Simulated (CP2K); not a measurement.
**SiN2H5OF (SMILES N[Si](N)(O)F) at GFN2-xTB**

Aim: the energy change on altering one bond length of SiN2H5OF at GFN2-xTB, from 2 runs. 

The calculation is run with CP2K 2026.2.

2 further runs of the same task are left out: 2 set aside as unsound or not needed. Runs told in other sessions of the task aren't counted.

## 1. Starting point

SiN2H5OF has 10 atoms, charge 0, and is taken as a singlet. SMILES: `N[Si](N)(O)F`. Geometry: relaxed at PBE0-D4/def2-TZVP. This is one conformer, not always the lowest.

Bond lengths: N1–Si2 1.685 Å, Si2–N3 1.695 Å, Si2–O4 1.637 Å, Si2–F5 1.605 Å, N1–H6 1.004 Å, N1–H7 1.005 Å, N3–H8 1.005 Å, N3–H9 1.005 Å, O4–H10 0.958 Å. Some angles: N1–Si2–N3 109.0°, N1–Si2–O4 103.8°, N1–Si2–F5 116.8°, N3–Si2–O4 119.6°, N3–Si2–F5 102.6°, O4–Si2–F5 105.7°, Si2–N1–H6 122.0°, Si2–N1–H7 121.9°, Si2–N3–H8 121.3°, Si2–N3–H9 121.7°.

## 2. A single-point energy at GFN2-xTB

gas.inp

```
&GLOBAL
    PROJECT_NAME gas
    RUN_TYPE ENERGY
    PRINT_LEVEL MEDIUM
&END

&FORCE_EVAL
    METHOD QS
    &DFT
        &QS
            METHOD XTB
            EPS_DEFAULT 1.0E-10
            &XTB
                GFN_TYPE TBLITE
                &TBLITE
                    METHOD GFN2
                &END
                CHECK_ATOMIC_CHARGES F
            &END
        &END
        &POISSON
            PERIODIC NONE
            POISSON_SOLVER ANALYTIC
        &END
        &SCF
            SCF_GUESS ATOMIC
            EPS_SCF 1.0E-06
            MAX_SCF 150
            ADDED_MOS 4
            &DIAGONALIZATION
                ALGORITHM STANDARD
            &END
            &MIXING
                METHOD DIRECT_P_MIXING
                ALPHA 0.4
            &END
            &SMEAR ON
                METHOD FERMI_DIRAC
                ELECTRONIC_TEMPERATURE [K] 300
            &END
        &END
        &PRINT
            &MOMENTS
                PERIODIC F
                REFERENCE COM
                MAX_MOMENT 1
            &END
            &MO ON
                ENERGIES T
                OCCUPATION_NUMBERS T
                NDIGITS 6
                &EACH
                    QS_SCF 0
                &END
                ADD_LAST NUMERIC
            &END
            &HIRSHFELD OFF
            &END
        &END
    &END
    &SUBSYS
        &CELL
            ABC 11.4 12.3 11.5
            PERIODIC NONE
        &END
        &COORD
            N     -0.415800     1.495400    -0.024800
            Si     0.063400    -0.096400    -0.298300
            N     -0.488700    -1.065100     0.977800
            O      1.671000     0.022600    -0.585100
            F     -0.553900    -0.827100    -1.586600
            H     -1.328300     1.723100     0.327300
            H      0.046600     2.272000    -0.464100
            H     -0.741200    -2.027100     0.831100
            H     -0.238900    -0.873700     1.932500
            H      2.068800    -0.674900    -1.106900
        &END
        &TOPOLOGY
            &CENTER_COORDINATES
            &END
        &END
    &END
&END
```

Command:

```console
$ OMP_NUM_THREADS=1 cp2k.psmp -i gas.inp > gas.out 2>&1
```

The program printed:

```text
CP2K| version string:                                       CP2K version 2026.2
[...]
 GLOBAL| Method name                                                        CP2K
[...]
 GLOBAL| Run type                                                         ENERGY
[...]
                             - Atoms:                                         10
[...]
                             - Spherical basis functions:                     30
[...]
 Number of electrons:                                                         32
[...]
  *** SCF run converged in    17 steps ***
[...]
  Fermi energy:                                                -0.11788628491715
[...]
 TB_DIPOLE| Moment [Debye]          0.13001786       0.06370662       1.26743046
 TB_DIPOLE| Derivative [a.u.]       0.00000000       0.00000000       0.00000000
[...]
 ENERGY| Total FORCE_EVAL ( QS ) energy [hartree]            -19.056854945282375
[...]
```

Wall time 0.42 s (1 thread of Arm Neoverse N1, shared host); peak memory 0.14 GiB.

## 3. The distorted shape

mol.inp

```
&GLOBAL
  PROJECT_NAME mol
  RUN_TYPE ENERGY
  PRINT_LEVEL MEDIUM
&END

&FORCE_EVAL
  METHOD Quickstep
  &DFT
    # Quickstep
    &QS
      METHOD XTB
      EPS_DEFAULT 1.0E-10
      &XTB
        GFN_TYPE TBLITE
        &TBLITE
          METHOD GFN2
        &END
        CHECK_ATOMIC_CHARGES F
      &END
    &END
    &POISSON
      PERIODIC NONE
      POISSON_SOLVER ANALYTIC
    &END
    # SCF settings
    &SCF
      SCF_GUESS ATOMIC
      EPS_SCF 1.0E-06
      MAX_SCF 150
      ADDED_MOS 4
      &DIAGONALIZATION
        ALGORITHM STANDARD
      &END
      &MIXING
        METHOD DIRECT_P_MIXING
        ALPHA 0.4
      &END
      &SMEAR ON
        METHOD FERMI_DIRAC
        ELECTRONIC_TEMPERATURE [K] 300
      &END
    &END
    # extra output
    &PRINT
      &MOMENTS
        PERIODIC F
        REFERENCE COM
        MAX_MOMENT 1
      &END
      &MO ON
        ENERGIES T
        OCCUPATION_NUMBERS T
        NDIGITS 6
        &EACH
          QS_SCF 0
        &END
        ADD_LAST NUMERIC
      &END
      &HIRSHFELD OFF
      &END
    &END
  &END
  &SUBSYS
    # box in angstrom
    &CELL
      ABC 11.9 12.3 11.7
      PERIODIC NONE
    &END
    &COORD
      N     -0.893180     2.332434     0.601386
      Si    -0.413980     0.740634     0.327886
      N     -0.966080    -0.228066     1.603986
      O      1.193620     0.859634     0.041086
      F     -1.031280     0.009934    -0.960414
      H     -1.805680     2.560134     0.953486
      H     -0.430780     3.109034     0.162086
      H     -1.218580    -1.190066     1.457286
      H     -0.716280    -0.036666     2.558686
      H      2.068800    -0.674900    -1.106900
    &END
    &TOPOLOGY
      &CENTER_COORDINATES
      &END
    &END
  &END
&END
```

Command:

```console
$ OMP_NUM_THREADS=1 cp2k.psmp -i mol.inp -o mol.out
```

The program printed:

```text
CP2K| version string:                                       CP2K version 2026.2
[...]
 GLOBAL| Method name                                                        CP2K
[...]
 GLOBAL| Run type                                                         ENERGY
[...]
                             - Atoms:                                         10
[...]
                             - Spherical basis functions:                     30
[...]
 Number of electrons:                                                         32
[...]
  *** SCF run converged in    32 steps ***
[...]
  Fermi energy:                                                -0.38395784080407
[...]
 TB_DIPOLE| Moment [Debye]          0.23066276      -0.39780552       0.97241697
 TB_DIPOLE| Derivative [a.u.]       0.00000000       0.00000000       0.00000000
[...]
 ENERGY| Total FORCE_EVAL ( QS ) energy [hartree]            -18.887572591768336
[...]
```

Wall time 0.48 s (1 thread of Arm Neoverse N1, shared host); peak memory 0.14 GiB.

## 4. Summary of results

At GFN2-xTB:

| quantity | value |
| --- | --- |
| first shape: total energy | -19.05685 Eh |
| first shape: dipole moment (from atomic charges alone) | 1.28 D |
| first shape: HOMO energy | -10.41 eV |
| first shape: LUMO energy | -2.33 eV |
| first shape: HOMO–LUMO gap | 8.08 eV |
| first shape: dispersion energy | -13.94 kJ/mol |
| distorted shape: total energy | -18.88757 Eh |
| distorted shape: dipole moment (from atomic charges alone) | 1.08 D |
| distorted shape: HOMO energy | -10.57 eV |
| distorted shape: LUMO energy | -10.33 eV |
| distorted shape: HOMO–LUMO gap | 0.24 eV |
| distorted shape: dispersion energy | -14.12 kJ/mol |
| energy change with the O4–H10 bond stretched from 0.958 to 2.107 Å | 4.606 eV |

**Reading.** One bond (distorted shape) is far stretched, which a spin-restricted single reference describes badly. With the O4–H10 bond stretched from 0.958 to 2.107 Å the energy rises by 4.61 eV (444 kJ/mol). The first shape isn't relaxed at this level, so the change isn't measured from a minimum. A restricted reference can't describe the breaking bond well at this length. The dipole (first shape) comes from point charges on the atoms alone, without atomic dipoles, so it is partial. The dipole (distorted shape) comes from point charges on the atoms alone, without atomic dipoles, so it is partial.
